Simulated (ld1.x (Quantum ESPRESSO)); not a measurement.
# Cs: an input that ld1.x accepts and what odd changes do to it

A potential is built and tested first. Its input is then changed in one place at a time, on purpose and often against sense, to learn how the program reacts.

Program: ld1.x (Quantum ESPRESSO) 7.5. Reference atom: LDA (PZ), scalar-relativistic, spherical and spin-unpolarised. All values are calculated.

11 further runs of the same task are left out: 8 that didn't finish, 3 set aside as unsound or not needed.

**1. The atom and the settings**

The settings as typed:

| Item | Value |
| --- | --- |
| element | caesium (Cs, Z = 55) |
| type | PAW |
| frozen core | [Kr] 4d10 |
| valence charge | 9 |
| reference configuration | 5s2 5p6 5d0 6s0.75 6p0.25 |
| partial waves | 5s (bound): rcut 2.45, rcutus 2.95 bohr; 6s (bound): rcut 2.45, rcutus 2.95 bohr; 5p (bound): rcut 2.95, rcutus 3.90 bohr; 6p (bound): rcut 2.95, rcutus 3.90 bohr; 5d (bound, empty): rcut 3.75, rcutus 4.35 bohr; 5d channel at 1.95 Ry: rcut 3.75, rcutus 4.35 bohr |
| local potential | all-electron potential smoothed inside 3.85 bohr (lloc = -1) |
| core correction | Bessel-smoothed model core inside 2.50 bohr |
| augmentation charge | BG, radius 2.30 bohr |

The nodes and maxima of the atom's own shells, from an earlier all-electron run, set the scale for the radii.

All-electron outer shells of the reference configuration (LDA (PZ), scalar-relativistic, ld1.x):

```json
{"shell": "4p", "level (eV)": "-160.82", "outermost node (bohr)": "0.36", "outermost maximum (bohr)": "0.67"}
{"shell": "4d", "level (eV)": "-74.59", "outermost node (bohr)": "0.33", "outermost maximum (bohr)": "0.72"}
{"shell": "5s", "level (eV)": "-27.23", "outermost node (bohr)": "0.82", "outermost maximum (bohr)": "1.54"}
{"shell": "5p", "level (eV)": "-13.93", "outermost node (bohr)": "0.89", "outermost maximum (bohr)": "1.76"}
{"shell": "6s", "level (eV)": "-2.40", "outermost node (bohr)": "2.10", "outermost maximum (bohr)": "4.62"}
{"shell": "6p", "level (eV)": "-0.95", "outermost node (bohr)": "2.60", "outermost maximum (bohr)": "6.64"}
{"shell": "5d", "level (eV)": "-0.68", "outermost node (bohr)": "1.06", "outermost maximum (bohr)": "3.34"}
```

**2. The unchanged input**

The input, Cs.in:

```
 &input
   title='Cs', zed=55., rel=1, dft='PZ', iswitch=3,
   config='[Xe] 5d0 6s0.75 6p0.25',
   nld=3, rlderiv=4.70, eminld=-4.0, emaxld=5.0, deld=0.02
 /
 &inputp
   pseudotype=3, lpaw=.true., tm=.true., lloc=-1, rcloc=3.85,
   nlcc=.true., new_core_ps=.true., rcore=2.50,
   which_augfun='BG', rmatch_augfun=2.30,
   file_pseudopw='Cs.UPF', file_wfcaegen='ae.wfc', file_wfcncgen='nc.wfc', file_beta='beta', file_chi='chi', file_wfcusgen='us.wfc'
 /
6
5S  1  0   2.00   0.00  2.45  2.95  0.0
6S  2  0   0.75   0.00  2.45  2.95  0.0
5P  2  1   6.00   0.00  2.95  3.90  0.0
6P  3  1   0.25   0.00  2.95  3.90  0.0
5D  3  2   0.00   0.00  3.75  4.35  0.0
5D  3  2   0.00   1.95  3.75  4.35  0.0
 &test
   configts(1)='5s2 5p6 5d0 6s0.75 6p0.25'
 /
```

Run with:

```bash
ld1.x < Cs.in > Cs.out
```

The output, Cs.out (without the banner and most projector matrices):

```text
     Program LD1 v.7.5
     --------------------------- All-electron run ----------------------------

     Cs
     scalar relativistic calculation

     atomic number is 55.00
     dft =PZ   lsd =0 sic =0 latt =0  beta=0.20 tr2=1.0E-14
     Exchange-correlation= PZ
                           (   1   1   0   0   0   0   0)
     mesh =1251 r(mesh) = 101.25750 a.u. xmin = -7.00 dx = 0.01250
     1 Ry =  13.60569312 eV, c = 137.03599908

     n l     nl                  e(Ry)          e(Ha)          e(eV)
     1 0     1S 1( 2.00)     -2628.4552     -1314.2276    -35761.9550
     2 0     2S 1( 2.00)      -412.3976      -206.1988     -5610.9559
     2 1     2P 1( 6.00)      -370.1396      -185.0698     -5036.0051
     3 0     3S 1( 2.00)       -85.7193       -42.8596     -1166.2703
     3 1     3P 1( 6.00)       -72.1191       -36.0595      -981.2303
     4 0     4S 1( 2.00)       -16.1738        -8.0869      -220.0563
     4 1     4P 1( 6.00)       -11.8200        -5.9100      -160.8196
     3 2     3D 1(10.00)       -52.1014       -26.0507      -708.8754
     5 0     5S 1( 2.00)        -2.0012        -1.0006       -27.2276
     5 1     5P 1( 6.00)        -1.0239        -0.5119       -13.9308
     4 2     4D 1(10.00)        -5.4821        -2.7411       -74.5879
     5 2     5D 1( 0.00)        -0.0502        -0.0251        -0.6824
     6 0     6S 1( 0.75)        -0.1764        -0.0882        -2.3994
     6 1     6P 1( 0.25)        -0.0696        -0.0348        -0.9468

     final scf error:  6.7E-15 reached in  28 iterations

     Etot =  -15561.641732 Ry,   -7780.820866 Ha, -211726.921890 eV

     Ekin =   16392.334194 Ry,    8196.167097 Ha,  223029.068613 eV
     Encl =  -37669.189609 Ry,  -18834.594804 Ha, -512515.434011 eV
     Eh   =    6086.904247 Ry,    3043.452124 Ha,   82816.551257 eV
     Exc  =    -371.690564 Ry,    -185.845282 Ha,   -5057.107750 eV

     normalization and overlap integrals

     s(1S/1S) =  1.000000  <r> =   0.0261  <r2> =    0.0009  r(max) =   0.0169
     s(2S/2S) =  1.000000  <r> =   0.1122  <r2> =    0.0149  r(max) =   0.0947
     s(2P/2P) =  1.000000  <r> =   0.0982  <r2> =    0.0118  r(max) =   0.0765
     s(3S/3S) =  1.000000  <r> =   0.2995  <r2> =    0.1025  r(max) =   0.2739
     s(3P/3P) =  1.000000  <r> =   0.2973  <r2> =    0.1025  r(max) =   0.2672
     s(4S/4S) =  1.000000  <r> =   0.6950  <r2> =    0.5455  r(max) =   0.6409
     s(4P/4P) =  1.000000  <r> =   0.7399  <r2> =    0.6233  r(max) =   0.6738
     s(3D/3D) =  1.000000  <r> =   0.2737  <r2> =    0.0885  r(max) =   0.2215
     s(5S/5S) =  1.000000  <r> =   1.7360  <r2> =    3.4015  r(max) =   1.5375
     s(5P/5P) =  1.000000  <r> =   2.0859  <r2> =    4.9764  r(max) =   1.7641
     s(4D/4D) =  1.000000  <r> =   0.8374  <r2> =    0.8170  r(max) =   0.7172
     s(5D/5D) =  1.000000  <r> =   5.6285  <r2> =   40.8265  r(max) =   3.3373
     s(6S/6S) =  1.000000  <r> =   5.5221  <r2> =   34.8196  r(max) =   4.6189
     s(6P/6P) =  1.000000  <r> =   7.8798  <r2> =   71.0164  r(max) =   6.6370

     ------------------------ End of All-electron run ------------------------

     --------------------- Generating PAW atomic setup --------------------

      Generating local potential from pseudized AE potential:
      Matching radius rcloc =   3.8500

      Local pseudo, rcloc= 3.829 Estimated cut-off energy=     1.67 Ry

      Computing core charge for nlcc:

       r > 2.50 : true rho core
      Core charge pseudized with two Bessel functions
      Integrated core pseudo-charge :   0.57
      Wfc-us  5S rcutus= 2.982  Estimated cut-off energy=     6.28 Ry
      Wfc-us  6S rcutus= 2.982  Estimated cut-off energy=    12.76 Ry
      Wfc-us  5P rcutus= 3.926  Estimated cut-off energy=     5.67 Ry
      Wfc-us  6P rcutus= 3.926  Estimated cut-off energy=    10.67 Ry
      Wfc-us  5D rcutus= 4.339  Estimated cut-off energy=     5.95 Ry
      Wfc-us  5D rcutus= 4.339  Estimated cut-off energy=     7.08 Ry

     Required augmentation: BG   radius:    2.300000
     Message from routine us2paw:
     WARNING: using Bloechl style augmentation functions is not a good idea, as analytical overlap are not implemented in pwscf: use BESSEL or GAUSS instead.
     Message from routine us2paw:
     WARNING: using Bloechl style augmentation functions is not a good idea, as analytical overlap are not implemented in pwscf: use BESSEL or GAUSS instead.
     Message from routine us2paw:
     WARNING: using Bloechl style augmentation functions is not a good idea, as analytical overlap are not implemented in pwscf: use BESSEL or GAUSS instead.
     Message from routine us2paw:
     WARNING: using Bloechl style augmentation functions is not a good idea, as analytical overlap are not implemented in pwscf: use BESSEL or GAUSS instead.
     [... 1 repeated line left out ...]
     WARNING: using Bloechl style augmentation functions is not a good idea, as analytical overlap are not implemented in pwscf: use BESSEL or GAUSS instead.
     [... 1 repeated line left out ...]
     WARNING: using Bloechl style augmentation functions is not a good idea, as analytical overlap are not implemented in pwscf: use BESSEL or GAUSS instead.
     [... 1 repeated line left out ...]
     WARNING: using Bloechl style augmentation functions is not a good idea, as analytical overlap are not implemented in pwscf: use BESSEL or GAUSS instead.
     [... 1 repeated line left out ...]
     WARNING: using Bloechl style augmentation functions is not a good idea, as analytical overlap are not implemented in pwscf: use BESSEL or GAUSS instead.
     [... 1 repeated line left out ...]
     WARNING: using Bloechl style augmentation functions is not a good idea, as analytical overlap are not implemented in pwscf: use BESSEL or GAUSS instead.
     [... 1 repeated line left out ...]
     WARNING: using Bloechl style augmentation functions is not a good idea, as analytical overlap are not implemented in pwscf: use BESSEL or GAUSS instead.
     [... 1 repeated line left out ...]
     WARNING: using Bloechl style augmentation functions is not a good idea, as analytical overlap are not implemented in pwscf: use BESSEL or GAUSS instead.
     [... 1 repeated line left out ...]
     WARNING: using Bloechl style augmentation functions is not a good idea, as analytical overlap are not implemented in pwscf: use BESSEL or GAUSS instead.
     [... 1 repeated line left out ...]
     WARNING: using Bloechl style augmentation functions is not a good idea, as analytical overlap are not implemented in pwscf: use BESSEL or GAUSS instead.
     [... 1 repeated line left out ...]
     WARNING: using Bloechl style augmentation functions is not a good idea, as analytical overlap are not implemented in pwscf: use BESSEL or GAUSS instead.
     [... 1 repeated line left out ...]
     WARNING: using Bloechl style augmentation functions is not a good idea, as analytical overlap are not implemented in pwscf: use BESSEL or GAUSS instead.
     [... 1 repeated line left out ...]
     WARNING: using Bloechl style augmentation functions is not a good idea, as analytical overlap are not implemented in pwscf: use BESSEL or GAUSS instead.
     [... 1 repeated line left out ...]
     WARNING: using Bloechl style augmentation functions is not a good idea, as analytical overlap are not implemented in pwscf: use BESSEL or GAUSS instead.
     [... 1 repeated line left out ...]
     WARNING: using Bloechl style augmentation functions is not a good idea, as analytical overlap are not implemented in pwscf: use BESSEL or GAUSS instead.
     [... 1 repeated line left out ...]
     WARNING: using Bloechl style augmentation functions is not a good idea, as analytical overlap are not implemented in pwscf: use BESSEL or GAUSS instead.
     [... 1 repeated line left out ...]
     WARNING: using Bloechl style augmentation functions is not a good idea, as analytical overlap are not implemented in pwscf: use BESSEL or GAUSS instead.
     [... 1 repeated line left out ...]
     WARNING: using Bloechl style augmentation functions is not a good idea, as analytical overlap are not implemented in pwscf: use BESSEL or GAUSS instead.
     [... 1 repeated line left out ...]
     WARNING: using Bloechl style augmentation functions is not a good idea, as analytical overlap are not implemented in pwscf: use BESSEL or GAUSS instead.
     [... 1 repeated line left out ...]
     WARNING: using Bloechl style augmentation functions is not a good idea, as analytical overlap are not implemented in pwscf: use BESSEL or GAUSS instead.
     [... 1 repeated line left out ...]
     WARNING: using Bloechl style augmentation functions is not a good idea, as analytical overlap are not implemented in pwscf: use BESSEL or GAUSS instead.
     [... 1 repeated line left out ...]
     WARNING: using Bloechl style augmentation functions is not a good idea, as analytical overlap are not implemented in pwscf: use BESSEL or GAUSS instead.
     Gaussians generated with zeta:     5.718336

     Estimated PAW energy = -403.360701 Ryd

     The PAW screened D coefficients
    -0.27660     0.27452     0.00000     0.00000     0.00000     0.00000
     0.27452     0.05104     0.00000     0.00000     0.00000     0.00000
     0.00000     0.00000    -0.78774     0.00822     0.00000     0.00000
     0.00000     0.00000     0.00822    -0.15297     0.00000     0.00000
     0.00000     0.00000     0.00000     0.00000    -0.04741     0.01890
     0.00000     0.00000     0.00000     0.00000     0.01890     0.26342

     The PAW descreened D coefficients (US)
    -0.89714    -1.21458     0.00000     0.00000     0.00000     0.00000
    -1.21458    -0.94436     0.00000     0.00000     0.00000     0.00000
     0.00000     0.00000     3.41582    -1.22869     0.00000     0.00000
     0.00000     0.00000    -1.22869    -1.84480     0.00000     0.00000
     0.00000     0.00000     0.00000     0.00000     0.58689     1.19087
     0.00000     0.00000     0.00000     0.00000     1.19087     1.01937

     ------------------- End of pseudopotential generation -------------------

     [... the all-electron block is printed once more ...]


     Computing logarithmic derivative in   4.70646
     Computing logarithmic derivative in   4.70646
     Computing the partial wave expansion
     R is outside the sphere for l=    0 j= 0.00
     R is outside the sphere for l=    0 j= 0.00
     R is outside the sphere for l=    1 j= 0.00
     R is outside the sphere for l=    1 j= 0.00
     R is outside the sphere for l=    2 j= 0.00
     R is outside the sphere for l=    2 j= 0.00

     ---------------------- Testing the pseudopotential ----------------------

     Cs
     scalar relativistic calculation

     atomic number is 55.00   valence charge is  9.00
     dft = SLA  PZ   NOGX NOGC   lsd =0 sic =0 latt =0  beta=0.20 tr2=1.0E-14
     mesh =1251 r(mesh) = 101.25750 xmin = -7.00 dx = 0.01250

     n l     nl             e AE (Ry)        e PS (Ry)    De AE-PS (Ry)
     1 0     5S   1( 2.00)       -2.00119       -2.00119        0.00001
     2 1     5P   1( 6.00)       -1.02389       -1.02390        0.00001
     3 2     5D   1( 0.00)       -0.05016       -0.05016        0.00000
     2 0     6S   1( 0.75)       -0.17635       -0.17635       -0.00000
     3 1     6P   1( 0.25)       -0.06959       -0.06959       -0.00000

     eps = 6.9E-15  iter =  8

     Etot =  -15561.641732 Ry,   -7780.820866 Ha, -211726.921890 eV
     Etotps =  -403.360700 Ry,    -201.680350 Ha,   -5488.001902 eV

     Ekin =      74.614961 Ry,      37.307480 Ha,    1015.188260 eV
     Encl =    -138.419435 Ry,     -69.209718 Ha,   -1883.292357 eV
     Ehrt =      32.134305 Ry,      16.067152 Ha,     437.209488 eV
     Ecxc =    -371.690530 Ry,    -185.845265 Ha,   -5057.107293 eV
     (Ecc =      -0.278992 Ry,      -0.139496 Ha,      -3.795880 eV)

     ---------------------- End of pseudopotential test ----------------------
```

It took 2.6 s on 1 thread, shared host. This counts the later configuration tests of the new file too.

All-electron and pseudo partial waves u(r) = r·R(r), from the program's wave files:

```
r (bohr)    6p AE    6p PS    5s AE   5s PS
   0.217   0.0564   0.0229   0.3153  0.2444
   0.435  -0.0544   0.0875  -0.3261  0.4711
   0.652  -0.0768   0.1804  -0.3823  0.6616
   0.870  -0.0021   0.2840   0.1122  0.8050
   1.088   0.0796   0.3779   0.5683  0.8931
   1.305   0.1320   0.4441   0.8185  0.9248
   1.522   0.1516   0.4713   0.8923  0.9051
   1.740   0.1450   0.4551   0.8548  0.8430
   1.957   0.1202   0.3996   0.7610  0.7514
   2.175   0.0842   0.3142   0.6464  0.6435
   2.392   0.0423   0.2136   0.5325  0.5330
   2.610  -0.0021   0.1108   0.4287  0.4294
   2.827  -0.0464   0.0179   0.3399  0.3400
   3.045  -0.0892  -0.0594   0.2660  0.2660
   3.262  -0.1295  -0.1192   0.2064  0.2064
   3.480  -0.1669  -0.1649   0.1588  0.1588
   3.697  -0.2010  -0.2009   0.1216  0.1216
   3.915  -0.2319  -0.2319   0.0926  0.0926
   4.132  -0.2596  -0.2596   0.0703  0.0703
   4.350  -0.2843  -0.2843   0.0532  0.0532
   4.567  -0.3059  -0.3059   0.0402  0.0402
   4.785  -0.3248  -0.3248   0.0302  0.0302
   5.002  -0.3409  -0.3409   0.0228  0.0228
   5.220  -0.3546  -0.3546   0.0171  0.0171
   5.437  -0.3658  -0.3658   0.0128  0.0128
   5.655  -0.3748  -0.3748   0.0096  0.0096
```

(Continued in part 2 of 2.)
